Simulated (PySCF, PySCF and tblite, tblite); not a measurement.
**C₅H₆F₂: conformers and averaged spectra**

Aim: find the conformers of C₅H₆F₂ (`FCCC1=C(F)C1`), weigh them, and average their properties.

Programs: PySCF 2.14.0 with density-fitted response routines of our own, and tblite 0.8.0. All values are computed, except where a source is named. Atoms count from 0 throughout.

## (1) The starting structure

13 atoms, charge 0, multiplicity 1; geometry from: MMFF94s geometry.

Bonds of the start (Å): C1–C2 1.54, C1–H7 1.10, C1–H8 1.09, C2–C3 1.47, C2–H10 1.10, C2–H9 1.09, C3–C4 1.33, C3–C6 1.44, C4–C6 1.45, C4–F5 1.35, C6–H11 1.08, C6–H12 1.07, F0–C1 1.35.

## (2) GFN2-xTB relaxation, conformer 1

What the job is given:

```
{"job": {"xc": "GFN2-xTB", "basis": "xTB", "kind": "relax"}, "charge": 0, "multiplicity": 1}
F     -2.762800     0.104900    -0.598200
C     -1.565500     0.567900    -0.183900
C     -0.676300    -0.633100     0.181700
C      0.640300    -0.224100     0.704200
C      1.818600    -0.775900     0.409900
F      1.877700    -1.756000    -0.516100
C      1.638400     0.633300     0.131000
H     -1.724700     1.215800     0.695800
H     -1.123500     1.157300    -0.981700
H     -0.594400    -1.276400    -0.698500
H     -1.209100    -1.230900     0.932800
H      2.140900     1.310700     0.799300
H      1.536000     0.907100    -0.894100
```

On the command line:

```console
$ OMP_NUM_THREADS=1 python ens_run.py task.json out
```

One launch serves the whole session.

The log of the run:

```text
step      E/eV     max force
  0    -627.70275    3.133
  1    -627.87009    2.383
  2    -628.01077    1.392
  3    -628.18321    1.801
  4    -628.31740    1.940
  5    -628.46470    1.316
  6    -628.58829    1.090
  7    -628.72669    1.020
  8    -628.84145    0.970
  9    -628.97018    0.940
 10    -629.06052    0.939
 11    -629.06324    2.074
 12    -629.16212    0.819
 13    -629.19793    0.488
 14    -629.25246    0.527
 15    -629.27014    0.513
 16    -629.30775    0.476
 17    -629.32910    0.391
 18    -629.34794    0.274
 19    -629.35344    0.278
 20    -629.36096    0.276
 21    -629.36850    0.290
 22    -629.37334    0.187
 23    -629.37519    0.094
 24    -629.37601    0.077
 25    -629.37676    0.105
 26    -629.37753    0.068
 27    -629.37816    0.059
 28    -629.37863    0.065
 29    -629.37917    0.068
 30    -629.37982    0.077
 31    -629.38047    0.077
 32    -629.38103    0.061
 33    -629.38155    0.063
 34    -629.38212    0.060
 35    -629.38274    0.069
 36    -629.38348    0.085
 37    -629.38451    0.098
 38    -629.38612    0.110
 39    -629.38863    0.115
 40    -629.39139    0.141
 41    -629.39355    0.155
 42    -629.39537    0.142
 43    -629.39791    0.152
 44    -629.39973    0.101
 45    -629.40114    0.071
 46    -629.40160    0.065
 47    -629.40245    0.050
 48    -629.40273    0.051
 49    -629.40290    0.033
 50    -629.40290    0.033
 51    -629.40295    0.037
 52    -629.40303    0.024
 53    -629.40309    0.025
 54    -629.40318    0.026
 55    -629.40325    0.023
 56    -629.40336    0.035
 57    -629.40351    0.042
 58    -629.40372    0.040
 59    -629.40393    0.039
 60    -629.40410    0.033
 61    -629.40423    0.027
 62    -629.40433    0.027
 63    -629.40443    0.021
 64    -629.40451    0.023
 65    -629.40458    0.028
 66    -629.40464    0.030
 67    -629.40470    0.021
 68    -629.40476    0.016
 69    -629.40479    0.013
 70    -629.40482    0.014
 71    -629.40484    0.013
 72    -629.40485    0.010
 73    -629.40486    0.007
 74    -629.40487    0.010
 75    -629.40488    0.012
 76    -629.40490    0.010
 77    -629.40491    0.010
 78    -629.40492    0.011
 79    -629.40494    0.015
 80    -629.40497    0.017
 81    -629.40501    0.019
 82    -629.40507    0.022
 83    -629.40515    0.028
 84    -629.40524    0.031
 85    -629.40534    0.028
 86    -629.40544    0.028
 87    -629.40552    0.024
 88    -629.40559    0.021
 89    -629.40565    0.019
 90    -629.40570    0.024
 91    -629.40574    0.023
 92    -629.40579    0.020
 93    -629.40583    0.017
 94    -629.40587    0.014
 95    -629.40589    0.017
 96    -629.40591    0.013
 97    -629.40593    0.014
 98    -629.40596    0.012
 99    -629.40598    0.013
100    -629.40601    0.013
101    -629.40606    0.022
102    -629.40612    0.028
103    -629.40620    0.026
104    -629.40628    0.022
105    -629.40634    0.020
106    -629.40640    0.025
107    -629.40647    0.029
108    -629.40653    0.024
109    -629.40660    0.020
110    -629.40666    0.030
111    -629.40677    0.039
112    -629.40701    0.043
113    -629.40736    0.061
114    -629.40774    0.061
115    -629.40816    0.059
116    -629.40862    0.072
117    -629.40896    0.117
118    -629.40960    0.124
119    -629.41022    0.105
120    -629.41074    0.087
121    -629.41126    0.059
122    -629.41219    0.051
123    -629.41305    0.078
124    -629.41373    0.066
125    -629.41418    0.102
126    -629.41464    0.045
127    -629.41473    0.064
128    -629.41512    0.030
129    -629.41523    0.023
130    -629.41533    0.025
131    -629.41540    0.021
132    -629.41546    0.015
133    -629.41549    0.015
134    -629.41551    0.012
135    -629.41554    0.014
136    -629.41556    0.014
137    -629.41559    0.012
138    -629.41561    0.015
139    -629.41563    0.014
140    -629.41564    0.011
141    -629.41565    0.006
142    -629.41565    0.003
```

Run time: 0.61 s. Hardware: 1 thread of Arm Neoverse V1, shared host.

Gain 1.713 eV; displacement 0.63 Å root mean square.

GFN2-xTB relaxation, conformer 2:

What the job is given:

```
{"job": {"xc": "GFN2-xTB", "basis": "xTB", "kind": "relax"}, "charge": 0, "multiplicity": 1}
F      2.766300     0.295300     0.455400
C      1.478500     0.611800     0.076800
C      0.727100    -0.693600    -0.131700
C     -0.697000    -0.557700    -0.568900
C     -1.478200     0.491200    -0.760300
F     -1.022200     1.732800    -0.540200
C     -1.884000    -0.462900     0.232400
H      1.544700     1.213400    -0.821500
H      1.048100     1.204200     0.889500
H      0.764600    -1.286400     0.789400
H      1.250900    -1.280500    -0.891100
H     -1.788600    -0.157800     1.266200
H     -2.714700    -1.109300    -0.013600
```

The log of the run:

```text
step      E/eV     max force
  0    -627.83314    3.876
  1    -628.00607    3.161
  2    -628.18871    1.491
  3    -628.39346    2.364
  4    -628.54909    2.417
  5    -628.70474    1.323
  6    -628.81265    1.017
  7    -628.94133    0.922
  8    -629.02682    0.772
  9    -629.08576    0.655
 10    -629.12133    0.568
 11    -629.14314    1.098
 12    -629.17261    0.534
 13    -629.19120    0.374
 14    -629.20617    0.369
 15    -629.22337    0.478
 16    -629.24283    0.417
 17    -629.26197    0.385
 18    -629.28177    0.303
 19    -629.29870    0.376
 20    -629.31575    0.416
 21    -629.33257    0.358
 22    -629.34644    0.341
 23    -629.35729    0.272
 24    -629.36726    0.300
 25    -629.37487    0.257
 26    -629.37886    0.161
 27    -629.38112    0.150
 28    -629.38339    0.128
 29    -629.38628    0.155
 30    -629.38944    0.201
 31    -629.39200    0.137
 32    -629.39395    0.152
 33    -629.39615    0.154
 34    -629.39839    0.116
 35    -629.40078    0.126
 36    -629.40270    0.107
 37    -629.40408    0.102
 38    -629.40508    0.097
 39    -629.40585    0.074
 40    -629.40644    0.062
 41    -629.40696    0.064
 42    -629.40749    0.076
 43    -629.40802    0.061
 44    -629.40846    0.052
 45    -629.40876    0.049
 46    -629.40897    0.043
 47    -629.40912    0.031
 48    -629.40912    0.031
 49    -629.40916    0.040
 50    -629.40926    0.027
 51    -629.40933    0.029
 52    -629.40948    0.041
 53    -629.40965    0.052
 54    -629.40984    0.044
 55    -629.41005    0.049
 56    -629.41035    0.063
 57    -629.41077    0.065
 58    -629.41127    0.078
 59    -629.41176    0.070
 60    -629.41222    0.052
 61    -629.41270    0.065
 62    -629.41317    0.058
 63    -629.41351    0.048
 64    -629.41376    0.044
 65    -629.41399    0.051
 66    -629.41428    0.064
 67    -629.41460    0.059
 68    -629.41492    0.060
 69    -629.41525    0.061
 70    -629.41562    0.062
 71    -629.41599    0.053
 72    -629.41627    0.047
 73    -629.41648    0.039
 74    -629.41669    0.044
 75    -629.41697    0.047
 76    -629.41723    0.044
 77    -629.41742    0.043
 78    -629.41758    0.038
 79    -629.41776    0.045
 80    -629.41800    0.043
 81    -629.41821    0.040
 82    -629.41834    0.046
 83    -629.41845    0.034
 84    -629.41860    0.034
 85    -629.41876    0.032
 86    -629.41892    0.043
 87    -629.41906    0.048
 88    -629.41926    0.049
 89    -629.41963    0.061
 90    -629.42027    0.081
 91    -629.42103    0.076
 92    -629.42161    0.062
 93    -629.42197    0.045
 94    -629.42221    0.040
 95    -629.42246    0.055
 96    -629.42270    0.040
 97    -629.42287    0.031
 98    -629.42298    0.027
 99    -629.42306    0.033
100    -629.42327    0.037
101    -629.42346    0.030
102    -629.42362    0.031
103    -629.42373    0.036
104    -629.42386    0.040
105    -629.42402    0.036
106    -629.42423    0.039
107    -629.42448    0.040
108    -629.42478    0.060
109    -629.42520    0.071
110    -629.42560    0.090
111    -629.42630    0.076
112    -629.42686    0.062
113    -629.42751    0.077
114    -629.42773    0.098
115    -629.42802    0.044
116    -629.42836    0.049
117    -629.42877    0.066
118    -629.42911    0.061
119    -629.42950    0.037
120    -629.42980    0.048
121    -629.43003    0.052
122    -629.43019    0.029
123    -629.43025    0.013
124    -629.43028    0.013
125    -629.43029    0.010
126    -629.43030    0.010
127    -629.43031    0.008
128    -629.43031    0.005
129    -629.43031    0.004
```

Run time: 0.56 s. Hardware: 1 thread of Arm Neoverse V1, shared host.

Gain 1.597 eV; displacement 0.60 Å root mean square.

**GFN2-xTB relaxation, conformer 3**

What the job is given:

```
{"job": {"xc": "GFN2-xTB", "basis": "xTB", "kind": "relax"}, "charge": 0, "multiplicity": 1}
F     -0.685700     0.873200    -1.595000
C     -1.392700     0.628700    -0.460300
C     -0.827300    -0.637700     0.211800
C      0.541000    -0.554300     0.746900
C      1.368600     0.454100     0.989700
F      1.006400     1.713300     0.680000
C      1.791200    -0.557800     0.041500
H     -2.428600     0.480500    -0.727700
H     -1.324200     1.500000     0.198400
H     -0.867400    -1.445600    -0.525900
H     -1.510100    -0.927800     1.023300
H      1.775300    -0.285700    -0.996000
H      2.549200    -1.240400     0.395400
```

The log of the run:

```text
step      E/eV     max force
  0    -627.78218    3.247
  1    -627.97526    2.705
  2    -628.16243    1.585
  3    -628.43948    2.581
  4    -628.58382    1.818
  5    -628.74100    1.144
  6    -628.84397    0.901
  7    -628.95134    0.785
  8    -629.03295    0.825
  9    -629.08522    0.633
 10    -629.10590    1.058
 11    -629.13442    0.520
 12    -629.15498    0.344
 13    -629.17009    0.372
 14    -629.18325    0.361
 15    -629.20224    0.454
 16    -629.22384    0.488
 17    -629.24886    0.414
 18    -629.26928    0.348
 19    -629.28681    0.406
 20    -629.30595    0.429
 21    -629.32596    0.392
 22    -629.34259    0.352
 23    -629.35429    0.265
 24    -629.36367    0.220
 25    -629.37007    0.226
 26    -629.37357    0.191
 27    -629.37555    0.133
 28    -629.37726    0.113
 29    -629.37908    0.100
 30    -629.38079    0.099
 31    -629.38198    0.088
 32    -629.38287    0.076
 33    -629.38383    0.082
 34    -629.38497    0.078
 35    -629.38614    0.076
 36    -629.38703    0.068
 37    -629.38762    0.062
 38    -629.38811    0.056
 39    -629.38860    0.049
 40    -629.38902    0.044
 41    -629.38930    0.038
 42    -629.38930    0.038
 43    -629.38941    0.035
 44    -629.38981    0.092
 45    -629.38995    0.054
 46    -629.39007    0.043
 47    -629.39034    0.034
 48    -629.39044    0.030
 49    -629.39061    0.034
 50    -629.39074    0.034
 51    -629.39089    0.034
 52    -629.39105    0.033
 53    -629.39124    0.035
 54    -629.39146    0.036
 55    -629.39172    0.045
 56    -629.39200    0.051
 57    -629.39231    0.050
 58    -629.39264    0.047
 59    -629.39302    0.049
 60    -629.39340    0.047
 61    -629.39372    0.044
 62    -629.39395    0.036
 63    -629.39411    0.030
 64    -629.39422    0.027
 65    -629.39430    0.019
 66    -629.39435    0.017
 67    -629.39439    0.015
 68    -629.39441    0.011
 69    -629.39444    0.012
 70    -629.39446    0.012
 71    -629.39449    0.012
 72    -629.39451    0.012
 73    -629.39453    0.015
 74    -629.39455    0.017
 75    -629.39459    0.018
 76    -629.39464    0.020
 77    -629.39468    0.017
 78    -629.39472    0.014
 79    -629.39475    0.015
 80    -629.39480    0.022
 81    -629.39488    0.029
 82    -629.39496    0.029
 83    -629.39504    0.021
 84    -629.39509    0.024
 85    -629.39514    0.018
 86    -629.39518    0.022
 87    -629.39522    0.018
 88    -629.39525    0.014
 89    -629.39528    0.015
 90    -629.39532    0.020
 91    -629.39538    0.027
 92    -629.39545    0.031
 93    -629.39554    0.032
 94    -629.39562    0.032
 95    -629.39574    0.036
 96    -629.39590    0.041
 97    -629.39610    0.038
 98    -629.39629    0.047
 99    -629.39649    0.051
100    -629.39671    0.052
101    -629.39697    0.047
102    -629.39691    0.086
103    -629.39750    0.050
104    -629.39779    0.048
105    -629.39760    0.104
106    -629.39881    0.060
107    -629.39907    0.050
108    -629.39932    0.078
109    -629.39966    0.068
110    -629.39993    0.038
111    -629.40062    0.064
112    -629.40104    0.050
113    -629.40171    0.090
114    -629.40218    0.097
115    -629.40337    0.100
116    -629.40406    0.096
117    -629.40446    0.134
118    -629.40504    0.070
119    -629.40531    0.047
120    -629.40549    0.037
121    -629.40561    0.036
122    -629.40571    0.019
123    -629.40573    0.012
124    -629.40575    0.011
125    -629.40577    0.011
126    -629.40578    0.009
127    -629.40579    0.006
128    -629.40580    0.006
129    -629.40581    0.009
130    -629.40582    0.011
131    -629.40584    0.011
132    -629.40585    0.010
133    -629.40586    0.008
134    -629.40587    0.006
135    -629.40587    0.005
136    -629.40588    0.004
```

Run time: 0.59 s. Hardware: 1 thread of Arm Neoverse V1, shared host.

The energy fell by 1.624 eV, and the atoms moved 0.62 Å (root mean square).

(Continued in part 2 of 4.)
